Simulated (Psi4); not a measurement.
# SiNH4ClO (SMILES N[SiH](O)Cl) at TPSS/6-31G(d) (spherical functions)

Aim: the vertical ionisation energy of SiNH4ClO at TPSS/6-31G* (spherical functions), from 2 runs. Input form: a Python script.

The calculation is run with Psi4 1.11.

2 further runs of the same task are left out: 2 that didn't finish.

## (1) Starting point

SiNH4ClO: 8 atoms, total charge 0, spin state singlet. SMILES: `N[SiH](O)Cl`. The coordinates come from a PBE0-D4/def2-TZVP relaxation. This is one conformer, not always the lowest.

Bond lengths: N1–Si2 1.700 Å, Si2–O3 1.631 Å, Si2–Cl4 2.058 Å, N1–H5 1.006 Å, N1–H6 1.007 Å, Si2–H7 1.474 Å, O3–H8 0.960 Å. Angles: N1–Si2–O3 111.2°, N1–Si2–Cl4 104.5°, O3–Si2–Cl4 112.6°, N1–Si2–H7 117.4°, O3–Si2–H7 103.8°, Cl4–Si2–H7 107.5°, Si2–N1–H5 120.7°, Si2–N1–H6 121.4°, Si2–O3–H8 116.7°, H5–N1–H6 112.4°.

## (2) A single-point energy at TPSS/6-31G(d) (spherical functions)

The input, clh4nosi.py:

```python
import psi4

psi4.set_memory('2200 MB')
psi4.set_num_threads(1)
psi4.core.set_output_file('run.log', False)

mol = psi4.geometry("""
0 1
N
Si 1 1.699958
O 2 1.631159 1 111.16815
Cl 2 2.057647 3 112.62392 1 -116.84752
H 1 1.005993 2 120.73598 3 -147.44535
H 1 1.006997 5 112.38893 2 154.29842
H 2 1.474444 3 103.78735 1 127.15508
H 3 0.959805 2 116.72124 7 176.43377
symmetry c1
""")

psi4.set_options({
    'puream': True,
    'e_convergence': 1e-09,
    'd_convergence': 1e-08,
    'scf_type': 'pk',
    'dft_radial_points': 99,
    'dft_spherical_points': 590,
})

E = psi4.energy('tpss/6-31G*', molecule=mol)
print(f'tpss/6-31G* energy: {E:.10f} Eh')
```

Command:

```
$ python clh4nosi.py
```

run.log:

```text
[...]
  Running in c1 symmetry.
[...]
  Nuclear repulsion =  228.759090327484358
[...]
  Multiplicity = 1
[...]
  Nalpha       = 25
  Nbeta        = 25
[...]
    Number of basis functions: 72
[...]
   @RKS iter   1:  -881.76948714076298    1.06805e-01   1.41543e-02 DIIS/ADIIS
[...]
   @RKS iter  12:  -882.20305365551621    2.27374e-13   3.09391e-09 DIIS
[...]
    Orbital Energies [Eh]
    ---------------------
    Doubly Occupied:
       1A   -100.967378     2A    -65.731854     3A    -18.912013
       4A    -14.106269     5A     -9.223048     6A     -7.000666
       7A     -6.994343     8A     -6.994062     9A     -5.159152
      10A     -3.536694    11A     -3.534049    12A     -3.531708
      13A     -0.950222    14A     -0.806706    15A     -0.756100
      16A     -0.523578    17A     -0.467506    18A     -0.444963
      19A     -0.378459    20A     -0.358163    21A     -0.316794
      22A     -0.297157    23A     -0.279068    24A     -0.277002
      25A     -0.233524
[...]
  @RKS Final Energy:  -882.20305365551621
   => Energetics <=
    Nuclear Repulsion Energy =            228.7590903274843583
    One-Electron Energy =               -1673.1073508346892140
    Two-Electron Energy =                 628.5394899276814158
    DFT Exchange-Correlation Energy =     -66.3942830759927460
    Empirical Dispersion Energy =           0.0000000000000000
    VV10 Nonlocal Energy =                  0.0000000000000000
    Total Energy =                       -882.2030536555162143
[...]
 Multipole Moments:
 ------------------------------------------------------------------------------------
     Multipole            Electronic (a.u.)      Nuclear  (a.u.)        Total (a.u.)
 ------------------------------------------------------------------------------------
 L = 1.  Multiply by 2.5417464519 to convert [e a0] to [Debye]
 Dipole X            :          3.7058903           -4.0010597           -0.2951694
 Dipole Y            :          2.0170637           -2.3994612           -0.3823975
 Dipole Z            :          2.7200752           -3.7787573           -1.0586821
 Magnitude           :                                                    1.1636840
[...]
```

On the terminal:

```text
tpss/6-31G* energy: -882.2030536555 Eh
```

Run time: 53 s. Hardware: 1 thread of Intel Xeon Platinum 8259CL at 2.50GHz (Skylake/Cascade Lake), shared host; peak memory 1.2 GiB.

## (3) The doublet cation: energy and gradient at UTPSS/6-31G(d) (spherical functions)

The input, run.py:

```python
import psi4

psi4.set_memory('2200 MB')
psi4.set_num_threads(1)
psi4.core.set_output_file('run.log', False)

mol = psi4.geometry("""
1 2
N
Si 1 1.699958
O 2 1.631159 1 111.16815
Cl 2 2.057647 3 112.62392 1 -116.84752
H 1 1.005993 2 120.73598 3 -147.44535
H 1 1.006997 5 112.38893 2 154.29842
H 2 1.474444 3 103.78735 1 127.15508
H 3 0.959805 2 116.72124 7 176.43377
units angstrom
symmetry c1
""")

psi4.set_options({
    'basis': '6-31G*',
    'reference': 'uks',
    'puream': True,
    'e_convergence': 1e-09,
    'd_convergence': 1e-08,
    'scf_type': 'pk',
    'dft_radial_points': 99,
    'dft_spherical_points': 590,
    'maxiter': 100,
})

energy_value, wavefunction = psi4.gradient('TPSS', molecule=mol, return_wfn=True)
psi4.oeprop(wavefunction, 'MAYER_INDICES', 'DIPOLE', 'MULLIKEN_CHARGES')
print('gradient / Eh bohr^-1')
print(energy_value.np.round(6))
print(f'energy = {wavefunction.energy():.10f} Eh')
for k, v in sorted(psi4.core.scalar_variables().items()):
    print(f'{k:45s} {v:18.10f}')
```

Command:

```
$ python run.py
```

run.log:

```text
[...]
  Running in c1 symmetry.
[...]
  Nuclear repulsion =  228.759090327484358
[...]
  Multiplicity = 2
[...]
  Nalpha       = 25
  Nbeta        = 24
[...]
    Number of basis functions: 72
[...]
   @UKS iter   1:  -881.32943478567393    5.46858e-01   1.42215e-02 DIIS/ADIIS
[...]
   @UKS iter  18:  -881.84125774474512   -7.61702e-12   6.82925e-09 DIIS
[...]
   @S^2 Observed:                7.540254008E-01
[...]
    Orbital Energies [Eh]
    ---------------------
    Alpha Occupied:
       1A   -101.197520     2A    -65.969210     3A    -19.147150
       4A    -14.428351     5A     -9.452103     6A     -7.230492
       7A     -7.225287     8A     -7.221491     9A     -5.399185
      10A     -3.775686    11A     -3.774767    12A     -3.771517
      13A     -1.181473    14A     -1.110377    15A     -0.984622
      16A     -0.764131    17A     -0.749568    18A     -0.702227
      19A     -0.619636    20A     -0.598265    21A     -0.549478
      22A     -0.542938    23A     -0.526237    24A     -0.503668
      25A     -0.495508
    Alpha Virtual:
[...]
  @UKS Final Energy:  -881.84125774474512
   => Energetics <=
    Nuclear Repulsion Energy =            228.7590903274843583
    One-Electron Energy =               -1661.0226602444831769
    Two-Electron Energy =                 616.4693570075543221
    DFT Exchange-Correlation Energy =     -66.0470448353005821
    Empirical Dispersion Energy =           0.0000000000000000
    VV10 Nonlocal Energy =                  0.0000000000000000
    Total Energy =                       -881.8412577447451213
[...]
  -Total Gradient:
     Atom            X                  Y                   Z
    ------   -----------------  -----------------  -----------------
       1        0.009810086977    -0.005230996135     0.019753177121
       2       -0.007466208905    -0.009232693377    -0.057617148291
       3        0.006994322755    -0.002575048328    -0.003127748561
       4        0.000060565905    -0.000773219935     0.000674229050
       5       -0.015328331382    -0.007931847932     0.015213440521
       6        0.013566024044     0.008761519003     0.012523136577
       7        0.005390759626    -0.002333333394     0.008392334311
       8       -0.013032360154     0.019334156417     0.004175637023
[...]
 Multipole Moments:
 ------------------------------------------------------------------------------------
     Multipole            Electronic (a.u.)      Nuclear  (a.u.)        Total (a.u.)
 ------------------------------------------------------------------------------------
 L = 1.  Multiply by 2.5417464519 to convert [e a0] to [Debye]
 Dipole X            :          3.1467103           -4.0010597           -0.8543494
 Dipole Y            :          1.9722576           -2.3994612           -0.4272036
 Dipole Z            :          1.6955983           -3.7787573           -2.0831590
 Magnitude           :                                                    2.2917171
[...]
  Mulliken Charges: (a.u.)
   Center  Symbol    Alpha    Beta     Spin     Total
       1     N     4.13575  3.48947  0.64628 -0.62522
       2    SI     6.56651  6.60899 -0.04247  0.82450
       3     O     4.35011  4.20998  0.14013 -0.56008
       4    CL     8.62071  8.42332  0.19739 -0.04403
       5     H     0.27121  0.28921 -0.01800  0.43958
       6     H     0.27046  0.28964 -0.01918  0.43990
       7     H     0.52620  0.42781  0.09839  0.04599
       8     H     0.25905  0.26159 -0.00254  0.47936
   Total alpha = 25.00000, Total beta = 24.00000, Total charge =  1.00000
[...]
```

Standard output:

```text
gradient / Eh bohr^-1
[[ 9.8100e-03 -5.2310e-03  1.9753e-02]
 [-7.4660e-03 -9.2330e-03 -5.7617e-02]
 [ 6.9940e-03 -2.5750e-03 -3.1280e-03]
 [ 6.1000e-05 -7.7300e-04  6.7400e-04]
 [-1.5328e-02 -7.9320e-03  1.5213e-02]
 [ 1.3566e-02  8.7620e-03  1.2523e-02]
 [ 5.3910e-03 -2.3330e-03  8.3920e-03]
 [-1.3032e-02  1.9334e-02  4.1760e-03]]
energy = -881.8412577447 Eh
CURRENT ENERGY                                   -881.8412577447
CURRENT REFERENCE ENERGY                         -881.8412577447
DD SOLVATION ENERGY                                 0.0000000000
DFT FUNCTIONAL TOTAL ENERGY                      -881.8412577447
DFT TOTAL ENERGY                                 -881.8412577447
DFT VV10 ENERGY                                     0.0000000000
DFT XC ENERGY                                     -66.0470448353
GRID ELECTRONS ALPHA                               25.0000000275
GRID ELECTRONS BETA                                23.9999999828
GRID ELECTRONS TOTAL                               49.0000000103
NUCLEAR REPULSION ENERGY                          228.7590903275
ONE-ELECTRON ENERGY                             -1661.0226602445
PCM POLARIZATION ENERGY                             0.0000000000
PE ENERGY                                           0.0000000000
SCF ITERATION ENERGY                             -881.8412577447
SCF ITERATIONS                                     18.0000000000
SCF TOTAL ENERGY                                 -881.8412577447
TWO-ELECTRON ENERGY                               616.4693570076
XC GRID RADIAL POINTS                              99.0000000000
XC GRID SPHERICAL POINTS                          590.0000000000
XC GRID TOTAL POINTS                           442357.0000000000
```

Wall time 2.2 min (1 thread of Intel Xeon Platinum 8259CL at 2.50GHz (Skylake/Cascade Lake), shared host); peak memory 1.2 GiB.

## (4) What came out

Level: TPSS/6-31G* (spherical functions).

| quantity | value |
| --- | --- |
| singlet SiNH4ClO: total energy | -882.20305 Eh |
| singlet SiNH4ClO: dipole moment | 2.96 D |
| singlet SiNH4ClO: HOMO energy | -6.35 eV |
| singlet SiNH4ClO: LUMO energy | 0.76 eV |
| singlet SiNH4ClO: HOMO–LUMO gap | 7.11 eV |
| doublet cation: total energy | -881.84126 Eh |
| doublet cation: HOMO energy (highest over α and β) | -13.36 eV |
| doublet cation: LUMO energy (lowest over α and β) | -13.06 eV |
| doublet cation: ⟨S²⟩ | 0.754 |
| doublet cation: largest force on an atom | 3.025 eV/Å |
| vertical ionisation energy (to the doublet cation) | 9.845 eV |

Removing an electron at fixed nuclei costs 9.84 eV (227 kcal/mol). −ε(HOMO) before ionisation, 6.35 eV, is 3.49 eV below this ionisation energy. Mulliken charges (doublet cation) run from -0.63 on N1 to +0.82 on Si2.
